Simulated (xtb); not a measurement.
**ZnB2H2O (SMILES [BH]1O[BH][Zn]1) at GFN2-xTB**

What is the energy change on altering one bond length of ZnB2H2O at GFN2-xTB? 

Program for the calculation: xtb 6.7.1.

13 further runs of the same task are left out: 13 set aside as unsound or not needed.

## 1. The molecule

ZnB2H2O: 6 atoms, total charge 0, spin state singlet. SMILES: `[BH]1O[BH][Zn]1`. The shape is that of a PBE0-D4/def2-TZVP optimisation.

Bond lengths: B1–O2 1.387 Å, O2–B3 1.387 Å, B1–Zn4 2.147 Å, B3–Zn4 2.147 Å, B1–H5 1.197 Å, B3–H6 1.197 Å. Angles: B1–O2–B3 123.8°, O2–B1–Zn4 83.3°, O2–B3–Zn4 83.3°, B1–Zn4–B3 69.5°, O2–B1–H5 117.8°, Zn4–B1–H5 158.8°, O2–B3–H6 117.8°, Zn4–B3–H6 158.8°.

## 2. Energy and gradient at GFN2-xTB

Input file coord:

```
$coord
     -1.185236225365      1.024420532160     -1.696029196852  b
      0.540272699031      0.972831008957      0.276655904645  o
      1.146118894586     -1.188826705002      1.630266727715  b
     -1.532756859684     -2.933421863257     -0.869462989940  zn
     -1.554110764892      3.004853510767     -2.724607126485  h
      2.665269726172     -1.000609982989      3.295493388735  h
$end
```

On the command line:

```console
$ xtb coord --gfn 2 --grad -c 0 --json > xtb.out 2> xtb.err
```

Output, cut to the lines that bear on the results:

```text
* xtb version 6.7.1
[...]
          :  # basis functions                  18          :
[...]
          :  # electrons                        16          :
[...]
          :  Hamiltonian                  GFN2-xTB          :
[...]
          :  net charge                          0          :
          :  unpaired electrons                  0          :
[...]
   *** convergence criteria satisfied after 15 iterations ***
[...]
         ::                     SUMMARY                     ::
         :::::::::::::::::::::::::::::::::::::::::::::::::::::
         :: total energy              -8.069274490288 Eh    ::
         :: gradient norm              0.055613512191 Eh/a0 ::
         :: HOMO-LUMO gap              1.642883151828 eV    ::
         ::.................................................::
         :: SCC energy                -8.111508534970 Eh    ::
         :: -> isotropic ES            0.059100402764 Eh    ::
         :: -> anisotropic ES         -0.001183742371 Eh    ::
         :: -> anisotropic XC         -0.002490601638 Eh    ::
         :: -> dispersion             -0.002685242745 Eh    ::
         :: repulsion energy           0.042234044682 Eh    ::
         :: add. restraining           0.000000000000 Eh    ::
         :: total charge              -0.000000000000 e     ::
         :::::::::::::::::::::::::::::::::::::::::::::::::::::
[...]
         8        2.0000           -0.3071824              -8.3589 (HOMO)
         9                         -0.2468075              -6.7160 (LUMO)
[...]
     #   Z          covCN         q      C6AA      α(0)
     1   5 b        2.588     0.245    18.363     7.291
     2   8 o        1.782    -0.367    20.178     6.066
     3   5 b        2.588     0.245    18.363     7.291
     4  30 zn       1.915     0.112   124.097    21.761
     5   1 h        0.928    -0.117     6.205     3.895
     6   1 h        0.928    -0.117     6.205     3.895
[...]
     #   Z sym  total        # sym  WBO       # sym  WBO       # sym  WBO
 ---------------------------------------------------------------------------
     1   5 b    3.064 --     2 o    1.158     5 h    0.941     4 zn   0.645
                             3 b    0.298
     2   8 o    2.449 --     1 b    1.158     3 b    1.158     4 zn   0.129
     3   5 b    3.064 --     2 o    1.158     6 h    0.941     4 zn   0.645
                             1 b    0.298
     4  30 zn   1.455 --     1 b    0.645     3 b    0.645     2 o    0.129
     5   1 h    0.986 --     1 b    0.941
     6   1 h    0.986 --     3 b    0.941
 ---------------------------------------------------------------------------
[...]
molecular dipole:
                 x           y           z       tot (Debye)
 q only:       -0.509      -0.959      -0.282
   full:       -0.148      -0.279      -0.082       0.831
molecular quadrupole (traceless):
[...]
          | TOTAL ENERGY               -8.069274490288 Eh   |
          | GRADIENT NORM               0.055613512191 Eh/α |
          | HOMO-LUMO GAP               1.642883151828 eV   |
           -------------------------------------------------
[...]
```

Standard error:

```text
normal termination of xtb
```

Wall time 0.022 s (1 thread of Intel Xeon 6975P-C (Granite Rapids), shared host).

## 3. The distorted shape at the same level

Input file input.xyz:

```xyz
6

B     -0.471039    -0.296304    -0.462058
O      0.442061    -0.323604     0.581842
B      0.762661    -1.467504     1.298142
Zn    -0.654939    -2.390704    -0.024658
H     -0.822400     1.590100    -1.441800
H      1.566561    -1.367904     2.179342
```

On the command line:

```console
$ xtb input.xyz --grad --json --uhf 0 > out.txt 2> xtb.err
```

Output, cut to the lines that bear on the results:

```text
* xtb version 6.7.1
[...]
          :  # basis functions                  18          :
[...]
          :  # electrons                        16          :
[...]
          :  Hamiltonian                  GFN2-xTB          :
[...]
          :  net charge                          0          :
          :  unpaired electrons                  0          :
[...]
   *** convergence criteria satisfied after 18 iterations ***
[...]
         ::                     SUMMARY                     ::
         :::::::::::::::::::::::::::::::::::::::::::::::::::::
         :: total energy              -7.978075208956 Eh    ::
         :: gradient norm              0.090029287916 Eh/a0 ::
         :: HOMO-LUMO gap              1.550460730699 eV    ::
         ::.................................................::
         :: SCC energy                -8.010989545748 Eh    ::
         :: -> isotropic ES            0.059776080431 Eh    ::
         :: -> anisotropic ES          0.000332435742 Eh    ::
         :: -> anisotropic XC         -0.001789012953 Eh    ::
         :: -> dispersion             -0.003467449535 Eh    ::
         :: repulsion energy           0.032914336792 Eh    ::
         :: add. restraining           0.000000000000 Eh    ::
         :: total charge               0.000000000000 e     ::
         :::::::::::::::::::::::::::::::::::::::::::::::::::::
[...]
         8        2.0000           -0.3343354              -9.0977 (HOMO)
         9                         -0.2773570              -7.5473 (LUMO)
[...]
     #   Z          covCN         q      C6AA      α(0)
     1   5 B        1.660     0.267    36.789    12.782
     2   8 O        1.782    -0.335    19.599     5.978
     3   5 B        2.588     0.267    18.042     7.227
     4  30 Zn       1.915     0.136   123.760    21.731
     5   1 H        0.000    -0.253    39.524    11.495
     6   1 H        0.928    -0.083     4.986     3.492
[...]
molecular dipole:
                 x           y           z       tot (Debye)
 q only:       -0.152      -1.850       0.398
   full:        0.250      -1.321       0.690       3.841
molecular quadrupole (traceless):
[...]
          | TOTAL ENERGY               -7.978075208956 Eh   |
          | GRADIENT NORM               0.090029287916 Eh/α |
          | HOMO-LUMO GAP               1.550460730699 eV   |
           -------------------------------------------------
[...]
```

Standard error:

```text
normal termination of xtb
```

It took 0.021 s on 1 thread of Intel Xeon 6975P-C (Granite Rapids), shared host.

## 4. What came out

Level: GFN2-xTB.

```
                                                         quantity         value
                                        first shape: total energy   -8.06927 Eh
                                       first shape: dipole moment        0.83 D
                                         first shape: HOMO energy      -8.36 eV
                                         first shape: LUMO energy      -6.72 eV
                                       first shape: HOMO–LUMO gap       1.64 eV
                                   first shape: dispersion energy  -7.05 kJ/mol
                            first shape: largest force on an atom    2.196 eV/Å
                      first shape: mean polarisability (D4 model)    50.2 bohr³
                                    distorted shape: total energy   -7.97808 Eh
                                   distorted shape: dipole moment        3.84 D
                                     distorted shape: HOMO energy      -9.10 eV
                                     distorted shape: LUMO energy      -7.55 eV
                                   distorted shape: HOMO–LUMO gap       1.55 eV
                               distorted shape: dispersion energy  -9.10 kJ/mol
                        distorted shape: largest force on an atom    2.600 eV/Å
                  distorted shape: mean polarisability (D4 model)    62.7 bohr³
energy change with the B1–H5 bond stretched from 1.197 to 2.154 Å      2.482 eV
```

In words: With the B1–H5 bond stretched from 1.197 to 2.154 Å the energy rises by 2.48 eV (239 kJ/mol). The first shape isn't relaxed at this level, so the change isn't measured from a minimum. The largest force (first shape) is 2.20 eV/Å: the shape isn't a stationary point for this species at this level. Mulliken charges (first shape) run from -0.37 on O2 to +0.24 on B1. Mulliken charges (distorted shape) run from -0.34 on O2 to +0.27 on B3.
